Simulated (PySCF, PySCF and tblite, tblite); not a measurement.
**C4H3ClSSe: a path driven as rotation about a bond, and NMR exchange**

Aim: the barrier and rate of rotation about a bond in C4H3ClSSe (`Clc1ccc([SeH])s1`), and what it does to NMR lines.

Programs: PySCF 2.14.0 with density-fitted response routines of our own, and tblite 0.8.0. All values are computed, except where a source is named. Atoms count from 0 throughout.

## 1. The molecule as given

10 atoms, charge 0, multiplicity 1; geometry from: force field or distance geometry start.

Bonds of the start (Å): C1–C2 1.39, C1–S6 1.69, C2–C3 1.39, C2–H7 1.08, C3–C4 1.39, C3–H8 1.09, C4–S6 1.68, C4–Se5 1.91, Cl0–C1 1.74, Se5–H9 1.53.

## 2. GFN2-xTB relaxation, start minimum

Job settings and geometry (Å):

```
{"job": {"xc": "GFN2-xTB", "basis": "xTB", "kind": "relax"}, "charge": 0, "multiplicity": 1}
Cl    -3.161900     1.193800     0.030800
C     -1.547600     0.560600     0.097000
C     -1.024400    -0.459400    -0.691500
C      0.301500    -0.753500    -0.418200
C      0.828600     0.012200     0.620800
Se     2.611900    -0.097800     1.290500
S     -0.347400     1.080300     1.164900
H     -1.602400    -0.952900    -1.457400
H      0.869600    -1.525400    -0.932600
H      3.080900     0.946700     0.273300
```

Started as:

```bash
OMP_NUM_THREADS=1 python ens_run.py task.json out
```

One launch serves the whole session.

The program printed:

```text
step      E/eV     max force
  0    -572.01624    2.635
  1    -572.18206    0.844
  2    -572.21682    0.419
  3    -572.22963    0.318
  4    -572.23465    0.183
  5    -572.23767    0.167
  6    -572.23907    0.110
  7    -572.24000    0.083
  8    -572.24050    0.076
  9    -572.24101    0.080
 10    -572.24175    0.083
 11    -572.24240    0.069
 12    -572.24275    0.039
 13    -572.24292    0.043
 14    -572.24311    0.047
 15    -572.24342    0.069
 16    -572.24382    0.070
 17    -572.24422    0.058
 18    -572.24458    0.053
 19    -572.24491    0.055
 20    -572.24521    0.065
 21    -572.24548    0.046
 22    -572.24572    0.042
 23    -572.24598    0.047
 24    -572.24630    0.077
 25    -572.24668    0.081
 26    -572.24705    0.059
 27    -572.24734    0.048
 28    -572.24754    0.046
 29    -572.24771    0.042
 30    -572.24789    0.043
 31    -572.24812    0.056
 32    -572.24850    0.075
 33    -572.24913    0.120
 34    -572.25006    0.169
 35    -572.25151    0.184
 36    -572.25383    0.221
 37    -572.25351    0.307
 38    -572.25790    0.256
 39    -572.25973    0.136
 40    -572.26231    0.155
 41    -572.26708    0.324
 42    -572.27119    0.284
 43    -572.27725    0.270
 44    -572.28205    0.431
 45    -572.28578    0.248
 46    -572.28985    0.129
 47    -572.29205    0.184
 48    -572.29424    0.168
 49    -572.29657    0.092
 50    -572.29781    0.092
 51    -572.29923    0.108
 52    -572.30060    0.124
 53    -572.30260    0.114
 54    -572.30434    0.100
 55    -572.30511    0.068
 56    -572.30561    0.054
 57    -572.30597    0.058
 58    -572.30633    0.068
 59    -572.30684    0.071
 60    -572.30758    0.062
 61    -572.30810    0.043
 62    -572.30837    0.038
 63    -572.30855    0.051
 64    -572.30886    0.051
 65    -572.30958    0.056
 66    -572.31043    0.050
 67    -572.31094    0.039
 68    -572.31117    0.026
 69    -572.31111    0.067
 70    -572.31129    0.021
 71    -572.31132    0.019
 72    -572.31140    0.017
 73    -572.31142    0.013
 74    -572.31147    0.013
 75    -572.31149    0.012
 76    -572.31151    0.008
 77    -572.31152    0.008
 78    -572.31153    0.008
 79    -572.31155    0.009
 80    -572.31156    0.008
 81    -572.31157    0.005
 82    -572.31157    0.004
 83    -572.31157    0.003
 84    -572.31157    0.002
```

Gain 0.295 eV; displacement 0.52 Å root mean square.

## 3. Relaxed scan, rotation

Job settings and geometry (Å):

```
{"job": {"xc": "GFN2-xTB", "basis": "xTB", "coordinate": [["t", [3, 4, 5, 9], 0.5], ["t", [6, 4, 5, 9], 0.5]], "kind": "drive"}, "charge": 0, "multiplicity": 1}
Cl    -2.991302     1.300396     0.138566
C     -1.446417     0.576652     0.030305
C     -1.115086    -0.556345    -0.642742
C      0.254806    -0.876092    -0.523960
C      0.942509     0.019367     0.237460
Se     2.793314    -0.037930     0.646346
S     -0.081671     1.288731     0.833469
H     -1.821406    -1.141184    -1.202261
H      0.710001    -1.734964    -0.984549
H      2.764136     1.166024     1.444838
```

The program printed:

```text
point  coordinate     E/eV
  0    -74.900     -572.30861
  1    -59.900     -572.30023
  2    -45.000     -572.28735
  3    -30.000     -572.27128
  4    -14.900     -572.25559
  5      0.100     -572.24455
  6     15.200     -572.24185
  7     30.300     -572.24839
  8     45.300     -572.26265
  9     60.300     -572.27996
 10     75.300     -572.29411
 11     90.200     -572.29961
```

The highest point is number 6, 1.5 kcal/mol above the first.

## 4. Nudged elastic band, leg 1

Changed since step 3:

```diff
@@ -1,2 +1,2 @@
-{"job": {"xc": "GFN2-xTB", "basis": "xTB", "coordinate": [["t", [3, 4, 5, 9], 0.5], ["t", [6, 4, 5, 9], 0.5]], "kind": "drive"}, "charge": 0, "multiplicity": 1}
+{"job": {"xc": "GFN2-xTB", "basis": "xTB", "kind": "neb"}, "charge": 0, "multiplicity": 1}
 Cl    -2.991302     1.300396     0.138566
```

The program printed:

```text
image   E - E0 / eV
  0       0.0000
  1       0.0151
  2       0.0479
  3       0.0706
  4       0.0598
  5       0.0284
  6       0.0119
```

The highest point is number 3, 1.6 kcal/mol above the first.

## 5. Saddle search, leg 1

Job settings and geometry (Å):

```
{"job": {"xc": "GFN2-xTB", "basis": "xTB", "kind": "saddle"}, "charge": 0, "multiplicity": 1}
Cl    -3.111658     1.210333    -0.003002
C     -1.506563     0.629989    -0.069914
C     -1.095050    -0.590731    -0.511648
C      0.303225    -0.748190    -0.424033
C      0.928011     0.343547     0.097954
Se     2.795267     0.599746     0.385632
S     -0.194355     1.620946     0.463114
H     -1.766059    -1.343666    -0.881797
H      0.821681    -1.641018    -0.724569
H      2.825501    -0.080955     1.668263
```

The program printed:

```text
step      E/eV     max force
  0    -572.24096   0.0560
  1    -572.24180   0.0581
  2    -572.24194   0.0489
  3    -572.24193   0.0052
  4    -572.24192   0.0050
  5    -572.24192   0.0000
lowest wavenumbers (cm-1): -135.2 87.9 139.4 248.8 255.4 268.4
```

Point group C1; 1 imaginary mode, 135i cm⁻¹, carried by H9. Steps downhill from it reached both ends.

## 6. Shieldings, start: PBE0/pcSseg-1 in acetone

Job settings and geometry (Å):

```
{"job": {"kind": "nmr", "xc": "PBE0", "basis": "pcSseg-1", "solvent": "acetone", "pop": false}, "charge": 0, "multiplicity": 1}
Cl    -2.991302     1.300396     0.138566
C     -1.446417     0.576652     0.030305
C     -1.115086    -0.556345    -0.642742
C      0.254806    -0.876092    -0.523960
C      0.942509     0.019367     0.237460
Se     2.793314    -0.037930     0.646346
S     -0.081671     1.288731     0.833469
H     -1.821406    -1.141184    -1.202261
H      0.710001    -1.734964    -0.984549
H      2.764136     1.166024     1.444838
```

The program printed:

```text
coarse grid: 48104 points
cycle   1  E = -3413.0434612204  dE =  3.174e-01  |g| = 7.397e-01  |ddm| = 3.769e+00
cycle   2  E = -3413.0137834065  dE =  2.968e-02  |g| = 6.278e-01  |ddm| = 7.862e-01
cycle   3  E = -3413.0715250617  dE = -5.774e-02  |g| = 2.289e-01  |ddm| = 6.803e-01
cycle   4  E = -3413.0848255156  dE = -1.330e-02  |g| = 5.002e-02  |ddm| = 2.369e-01
cycle   5  E = -3413.0851902203  dE = -3.647e-04  |g| = 1.541e-02  |ddm| = 5.210e-02
cycle   6  E = -3413.0852482260  dE = -5.801e-05  |g| = 4.966e-03  |ddm| = 1.901e-02
cycle   7  E = -3413.0852536865  dE = -5.460e-06  |g| = 1.125e-03  |ddm| = 5.140e-03
final grid: 97520 points
cycle   8  E = -3413.0852689982  dE =  2.343e-07  |g| = 1.613e-03  |ddm| = 2.993e-03
cycle   9  E = -3413.0852682273  dE =  7.709e-07  |g| = 2.448e-03  |ddm| = 3.756e-03
cycle  10  E = -3413.0852695517  dE = -1.324e-06  |g| = 2.407e-04  |ddm| = 2.234e-03
cycle  11  E = -3413.0852695647  dE = -1.309e-08  |g| = 3.859e-05  |ddm| = 2.501e-04
cycle  12  E = -3413.0852695651  dE = -3.570e-10  |g| = 1.584e-05  |ddm| = 5.054e-05
converged SCF energy = -3413.0852695651

GIAO shielding tensors (ppm)
atom      isotropic    diamagn.    paramagn.     s11        s22        s33       span
  0 Cl     755.547    1145.115    -389.568    521.067    750.190    995.385    474.318
  1 C       45.615     260.115    -214.500    -30.999     77.006     90.839    121.837
  2 C       52.466     248.793    -196.327    -24.491     45.113    136.777    161.268
  3 C       55.176     249.513    -194.336    -29.643     50.366    144.806    174.448
  4 C       46.864     263.053    -216.189    -26.810     46.643    120.759    147.568
  5 Se    1700.226    2994.567   -1294.341   1045.174   1682.831   2372.674   1327.500
  6 S      236.132    1055.581    -819.449     55.219    304.505    348.672    293.452
  7 H       24.532      29.908      -5.376     21.077     24.177     28.342      7.265
  8 H       24.566      30.303      -5.738     20.565     24.190     28.943      8.378
  9 H       27.134      27.842      -0.708     17.018     25.900     38.483     21.465
```

It took 34 s on 1 thread of AMD EPYC, shared host; peak memory 0.91 GiB.

Key values: HOMO -6.14 eV, LUMO -0.81 eV; dipole 1.26 D.

## 7. Shieldings, saddle of leg 1: PBE0/pcSseg-1 in acetone

Job settings and geometry (Å):

```
{"job": {"kind": "nmr", "xc": "PBE0", "basis": "pcSseg-1", "solvent": "acetone", "pop": false}, "charge": 0, "multiplicity": 1}
Cl    -3.126003     1.204531    -0.045022
C     -1.516105     0.633519    -0.075340
C     -1.093783    -0.588860    -0.501305
C      0.304040    -0.736958    -0.398755
C      0.918904     0.362303     0.117493
Se     2.789509     0.615890     0.385122
S     -0.214384     1.634127     0.469839
H     -1.754577    -1.348412    -0.875893
H      0.835519    -1.624216    -0.692409
H      2.856881    -0.151923     1.616269
```

The program printed:

```text
coarse grid: 48104 points
cycle   1  E = -3413.0474686861  dE =  3.020e-01  |g| = 7.333e-01  |ddm| = 3.783e+00
cycle   2  E = -3413.0197695669  dE =  2.770e-02  |g| = 6.134e-01  |ddm| = 7.568e-01
cycle   3  E = -3413.0732688040  dE = -5.350e-02  |g| = 2.317e-01  |ddm| = 6.577e-01
cycle   4  E = -3413.0868886095  dE = -1.362e-02  |g| = 5.076e-02  |ddm| = 2.385e-01
cycle   5  E = -3413.0872729147  dE = -3.843e-04  |g| = 1.755e-02  |ddm| = 5.528e-02
cycle   6  E = -3413.0873513452  dE = -7.843e-05  |g| = 4.592e-03  |ddm| = 2.039e-02
cycle   7  E = -3413.0873557985  dE = -4.453e-06  |g| = 9.755e-04  |ddm| = 5.053e-03
final grid: 97520 points
cycle   8  E = -3413.0873946980  dE =  1.116e-07  |g| = 1.338e-03  |ddm| = 2.677e-03
cycle   9  E = -3413.0873942571  dE =  4.408e-07  |g| = 1.955e-03  |ddm| = 3.173e-03
cycle  10  E = -3413.0873950538  dE = -7.966e-07  |g| = 2.048e-04  |ddm| = 1.865e-03
cycle  11  E = -3413.0873950631  dE = -9.373e-09  |g| = 3.637e-05  |ddm| = 2.238e-04
cycle  12  E = -3413.0873950634  dE = -2.965e-10  |g| = 1.519e-05  |ddm| = 4.620e-05
converged SCF energy = -3413.0873950634

GIAO shielding tensors (ppm)
atom      isotropic    diamagn.    paramagn.     s11        s22        s33       span
  0 Cl     742.880    1144.951    -402.071    505.927    736.819    985.893    479.965
  1 C       37.795     260.319    -222.525    -42.786     62.614     93.557    136.343
  2 C       52.581     249.277    -196.697    -23.560     43.528    137.774    161.334
  3 C       41.000     249.311    -208.311    -43.447     34.583    131.864    175.311
  4 C       52.017     262.649    -210.632    -24.182     70.107    110.125    134.307
  5 Se    1807.759    2994.566   -1186.807   1439.675   1588.727   2394.874    955.199
  6 S      222.040    1054.944    -832.904     38.836    282.172    345.113    306.277
  7 H       24.401      30.040      -5.640     20.741     24.252     28.209      7.467
  8 H       24.105      30.510      -6.405     20.260     23.446     28.609      8.348
  9 H       27.228      27.468      -0.241     17.475     23.581     40.626     23.151
```

Wall time 42 s (1 thread of AMD EPYC, shared host); peak memory 0.9 GiB.

Key values: HOMO -6.82 eV, LUMO -1.09 eV; dipole 2.07 D.

Orbitals, density, ELF and potential are computed afterwards from the orbital file.

Frontier orbitals at PBE0/pcSseg-1, with the share of their density that lies nearest to each atom:

```csv
orbital,energy (eV),lies on
HOMO,-6.82,"Se5 26 %; C1, C4 about 18 % each; Cl0 12 %"
LUMO,-1.09,"C1, C4 about 22 % each; S6 19 %; C3 11 %"
```

ELF in a plane through or near 8 of the atoms.

Ten even steps from '0' (0.00) to '9' (1.00):
```
0000000000000000000000000000
0000000000000000000000000000
0000000000002443100000000000
0000001100016887300134210000
0000257751028998500588731000
0001478873027333501799862000
0001478885126161733722573000
0000365455458526857648285100
0000352216746746384844885100
0000363216812402524468885100
0001367653479655375002542000
0001356641154666836200000000
0000245520177267599920000000
0000012100699943699981000000
0000000000999920499971000000
0000000000899810069710000000
0000000000034100000000000000
0000000000000000000000000000
0000000000000000000000000000
0000000000000000000000000000
```
The map spans 11.5 Å across and 8.8 Å up, centred on the molecule. Atoms in the plane (x, y in Å): Cl0 (3.1, 1.2), C1 (1.5, 0.6), C2 (1.2, -0.7), C3 (-0.2, -0.8), C4 (-0.9, 0.3), S6 (0.2, 1.7), H7 (1.8, -1.5), H8 (-0.7, -1.8).

On the surface of density 0.002 e/bohr³ the electrostatic potential runs from -0.65 V near Se5 to 1.36 V near H9.

## 8. Shieldings, end: PBE0/pcSseg-1 in acetone

Job settings and geometry (Å):

```
{"job": {"kind": "nmr", "xc": "PBE0", "basis": "pcSseg-1", "solvent": "acetone", "pop": false}, "charge": 0, "multiplicity": 1}
Cl    -3.136515     1.217338    -0.429403
C     -1.537354     0.664005    -0.193124
C     -1.058299    -0.585370    -0.429821
C      0.314831    -0.704642    -0.126424
C      0.854526     0.457476     0.335812
Se     2.640842     0.792820     0.870222
S     -0.313021     1.737649     0.411775
H     -1.660715    -1.391262    -0.805975
H      0.875510    -1.614404    -0.246645
H      3.065681    -0.564921     0.591949
```

The program printed:

```text
coarse grid: 48104 points
cycle   1  E = -3413.0432208805  dE =  3.198e-01  |g| = 7.384e-01  |ddm| = 3.776e+00
cycle   2  E = -3413.0142326504  dE =  2.899e-02  |g| = 6.254e-01  |ddm| = 7.868e-01
cycle   3  E = -3413.0708336993  dE = -5.660e-02  |g| = 2.295e-01  |ddm| = 6.727e-01
cycle   4  E = -3413.0842145034  dE = -1.338e-02  |g| = 4.994e-02  |ddm| = 2.387e-01
cycle   5  E = -3413.0845843606  dE = -3.699e-04  |g| = 1.598e-02  |ddm| = 5.211e-02
cycle   6  E = -3413.0846475546  dE = -6.319e-05  |g| = 4.958e-03  |ddm| = 1.946e-02
cycle   7  E = -3413.0846530002  dE = -5.446e-06  |g| = 1.041e-03  |ddm| = 5.137e-03
final grid: 97520 points
cycle   8  E = -3413.0846993330  dE =  1.442e-07  |g| = 1.456e-03  |ddm| = 3.192e-03
cycle   9  E = -3413.0846987762  dE =  5.568e-07  |g| = 2.157e-03  |ddm| = 3.336e-03
cycle  10  E = -3413.0846997667  dE = -9.905e-07  |g| = 2.073e-04  |ddm| = 1.970e-03
cycle  11  E = -3413.0846997763  dE = -9.543e-09  |g| = 3.590e-05  |ddm| = 2.204e-04
cycle  12  E = -3413.0846997766  dE = -2.910e-10  |g| = 1.557e-05  |ddm| = 4.614e-05
converged SCF energy = -3413.0846997766

GIAO shielding tensors (ppm)
atom      isotropic    diamagn.    paramagn.     s11        s22        s33       span
  0 Cl     754.400    1144.931    -390.531    524.027    744.678    994.494    470.468
  1 C       43.800     260.191    -216.391    -36.642     78.494     89.548    126.189
  2 C       52.905     249.096    -196.191    -24.268     44.752    138.232    162.500
  3 C       53.984     249.816    -195.832    -24.301     54.972    131.281    155.582
  4 C       43.948     263.709    -219.761    -30.707     46.308    116.242    146.948
  5 Se    1672.629    2994.633   -1322.004   1062.244   1591.451   2364.192   1301.948
  6 S      247.660    1054.890    -807.230     65.828    329.462    347.689    281.860
  7 H       24.574      30.090      -5.517     21.113     24.368     28.240      7.127
  8 H       24.518      31.283      -6.766     20.415     24.603     28.536      8.121
  9 H       26.754      27.719      -0.965     17.538     24.216     38.507     20.969
```

Wall time 33 s (1 thread of AMD EPYC, shared host); peak memory 0.9 GiB.

Key values: HOMO -6.12 eV, LUMO -0.81 eV; dipole 2.84 D.

## 9. Barriers, rates and exchange

Job settings and geometry (Å):

```
{"job": {"smiles": "Clc1ccc([SeH])s1", "charge": 0, "mult": 1, "motion": "rotation", "what": "aryl ether", "atoms": [4, 5], "drives": [{"terms": [["t", [3, 4, 5, 9], 0.5], ["t", [6, 4, 5, 9], 0.5]], "by": 180, "n": 12}], "study": "path", "level": {"kind": "nmr", "xc": "PBE0", "basis": "pcSseg-1", "solvent": "acetone"}, "fields": [80, 100, 270], "first": 5, "seed": 871, "kind": "path"}, "charge": 0, "multiplicity": 1}
Cl    -2.991302     1.300396     0.138566
C     -1.446417     0.576652     0.030305
C     -1.115086    -0.556345    -0.642742
C      0.254806    -0.876092    -0.523960
C      0.942509     0.019367     0.237460
Se     2.793314    -0.037930     0.646346
S     -0.081671     1.288731     0.833469
H     -1.821406    -1.141184    -1.202261
H      0.710001    -1.734964    -0.984549
H      2.764136     1.166024     1.444838
```

The program printed:

```text
stationary points (kcal/mol above the start)
  n  kind          group   xTB      DFT    lowest mode
  0  minimum      Cs       0.00     0.00      88.8
  1  saddle       C1       1.61    -1.30    -135.2
  2  minimum      Cs       0.27     0.37      89.9

GFN2-xTB energies: T/K, barrier G, reaction G (kcal/mol), k forward, k back (1/s)
 150.00     1.49     0.35   4.29e+10   1.37e+11
 200.00     1.58     0.36   1.56e+11   3.91e+11
 250.00     1.69     0.38   3.45e+11   7.39e+11
 298.15     1.82     0.39    5.8e+11   1.12e+12
 350.00     1.96     0.40    8.7e+11   1.55e+12
 400.00     2.11     0.41   1.17e+12   1.95e+12
 500.00     2.44     0.42   1.79e+12   2.72e+12

PBE0/pcSseg-1 + D3(BJ), IEF-PCM acetone energies: T/K, barrier G, reaction G (kcal/mol), k forward, k back (1/s)
 150.00    -1.42     0.45   7.26e+14   3.23e+15
 200.00    -1.32     0.46   2.32e+14   7.43e+14
 250.00    -1.21     0.48   1.19e+14    3.1e+14
 298.15    -1.09     0.49   7.78e+13   1.77e+14
 350.00    -0.94     0.50   5.65e+13   1.16e+14
 400.00    -0.79     0.51   4.51e+13   8.52e+13
 500.00    -0.46     0.51   3.32e+13   5.58e+13
```

Barriers by level (kcal/mol; entropies in cal/(mol K)). Zero-point and thermal terms come from xTB in every row. ΔG‡ leaves symmetry out; the rate counts equivalent paths (a factor of 2); effective ΔG‡, where given, is the barrier that would give that rate by Eyring's equation alone:

```csv
level,ΔE‡,with zero-point,ΔH‡,ΔS‡,ΔG‡ (298 K),ΔE of reaction,k at 298 K (1/s),effective ΔG‡
GFN2-xTB,1.61,1.35,0.89,-3.1,1.82,0.27,5.8e+11,1.41
"PBE0/pcSseg-1 + D3(BJ), IEF-PCM acetone",-1.30,-1.56,-2.01,-3.1,-1.09,0.37,–,–
```

Where the barrier is not positive, the rates in the log have no meaning.

## 10. Shieldings, start: PBE0/pcSseg-1 in cyclohexane

Job settings and geometry (Å):

```
{"job": {"kind": "nmr", "xc": "PBE0", "basis": "pcSseg-1", "solvent": "cyclohexane", "pop": false}, "charge": 0, "multiplicity": 1}
Cl    -2.991302     1.300396     0.138566
C     -1.446417     0.576652     0.030305
C     -1.115086    -0.556345    -0.642742
C      0.254806    -0.876092    -0.523960
C      0.942509     0.019367     0.237460
Se     2.793314    -0.037930     0.646346
S     -0.081671     1.288731     0.833469
H     -1.821406    -1.141184    -1.202261
H      0.710001    -1.734964    -0.984549
H      2.764136     1.166024     1.444838
```

The program printed:

```text
coarse grid: 48104 points
cycle   1  E = -3413.0387013332  dE =  3.219e-01  |g| = 7.423e-01  |ddm| = 3.772e+00
cycle   2  E = -3413.0006382209  dE =  3.806e-02  |g| = 6.514e-01  |ddm| = 8.296e-01
cycle   3  E = -3413.0632566608  dE = -6.262e-02  |g| = 2.590e-01  |ddm| = 7.839e-01
cycle   4  E = -3413.0809052440  dE = -1.765e-02  |g| = 5.209e-02  |ddm| = 2.925e-01
cycle   5  E = -3413.0812808630  dE = -3.756e-04  |g| = 1.768e-02  |ddm| = 5.838e-02
cycle   6  E = -3413.0813571821  dE = -7.632e-05  |g| = 5.919e-03  |ddm| = 2.272e-02
cycle   7  E = -3413.0813651626  dE = -7.981e-06  |g| = 1.089e-03  |ddm| = 6.128e-03
final grid: 97520 points
cycle   8  E = -3413.0813807386  dE =  8.110e-08  |g| = 1.430e-03  |ddm| = 3.194e-03
cycle   9  E = -3413.0813803595  dE =  3.791e-07  |g| = 2.012e-03  |ddm| = 3.468e-03
cycle  10  E = -3413.0813811322  dE = -7.727e-07  |g| = 2.610e-04  |ddm| = 1.953e-03
cycle  11  E = -3413.0813811492  dE = -1.699e-08  |g| = 4.566e-05  |ddm| = 2.888e-04
cycle  12  E = -3413.0813811497  dE = -4.779e-10  |g| = 1.831e-05  |ddm| = 5.640e-05
converged SCF energy = -3413.0813811497

GIAO shielding tensors (ppm)
atom      isotropic    diamagn.    paramagn.     s11        s22        s33       span
  0 Cl     750.537    1145.041    -394.504    512.710    747.299    991.601    478.891
  1 C       44.682     259.696    -215.014    -31.198     74.534     90.711    121.909
  2 C       53.487     249.065    -195.578    -23.402     47.632    136.232    159.634
  3 C       56.282     249.824    -193.543    -28.762     53.032    144.575    173.336
  4 C       47.532     262.879    -215.347    -26.363     47.597    121.361    147.724
  5 Se    1681.837    2994.445   -1312.608   1019.433   1673.049   2353.029   1333.596
  6 S      235.275    1055.687    -820.412     50.527    305.408    349.890    299.363
  7 H       24.713      30.054      -5.341     21.322     24.376     28.442      7.119
  8 H       24.782      30.487      -5.705     20.849     24.373     29.124      8.275
  9 H       27.614      28.278      -0.664     17.514     26.652     38.676     21.162
```

Wall time 34 s (1 thread of AMD EPYC, shared host); peak memory 0.91 GiB.

This run: HOMO -6.14 eV, LUMO -0.81 eV; dipole 1.08 D.

(Continued in part 2 of 2.)
